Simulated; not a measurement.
**Rb3AuC: one candidate of a structure search**

Method: DFT PBE, scalar-relativistic, plane waves, PAW.

### 1 Starting point

The structure is cubic, space group Pm-3m (No. 221). Conventional cell: a = 5.214 Å, b = 5.214 Å, c = 5.214 Å, α = 90.00°, β = 90.00°, γ = 90.00°. Around Rb (site symmetry 4/mmm) lie 2 Au at 2.61 Å and 4 C at 3.69 Å. C (site symmetry m-3m) is surrounded by 12 Rb at 3.69 Å. Au (site symmetry m-3m) has 6 Rb at 2.61 Å as nearest neighbours.

Structure file:

```
Rb C Au
1.0
     5.21436    0.00000    0.00000
     0.00000    5.21436    0.00000
     0.00000    0.00000    5.21436
Rb C Au
3 1 1
Direct
  0.50000 0.00000 0.00000
  0.00000 0.50000 0.00000
  0.00000 0.00000 0.50000
  0.50000 0.50000 0.50000
  0.00000 0.00000 0.00000
```

Recipe of the guess: species swapped into a database cell of MgAgF3 (Pm-3m, No. 221), with Au on the Mg sites, C on the Ag sites and Rb on the F sites. The dimensions are guesses.

### 2 Probe: one point on a coarse mesh

File input.yaml:

```yaml
crystal:
  lattice:
    - [5.21436241, 0.0, 0.0]
    - [0.0, 5.21436241, 0.0]
    - [0.0, 0.0, 5.21436241]
  atoms:
    - { symbol: Rb, position: [0.5, 0.0, 0.0] }
    - { symbol: Rb, position: [0.0, 0.5, 0.0] }
    - { symbol: Rb, position: [0.0, 0.0, 0.5] }
    - { symbol: C, position: [0.5, 0.5, 0.5] }
    - { symbol: Au, position: [0.0, 0.0, 0.0] }
basis:
  ecutwfc: 420
kpoints:
  mp_grid: { grid: [4, 4, 4] }
hamiltonian:
  xc: pbe
scf:
  occupations: { method: gaussian, width: 0.1 }
  lower_state_search: "off"
output:
  forces: true
  stress: true
  eigenvalues: true
```

Command:

```
$ dft run input.yaml --threads 1 --pin off --max-ram 2048MiB --backend cpu --events-out ev --progress --plain --runs-dir out
```

**Question.** How long does this run take on 1 thread of Arm Neoverse N1, shared host, and how much memory does it need?

About 5.2 s, with a peak of 0.36 GiB.
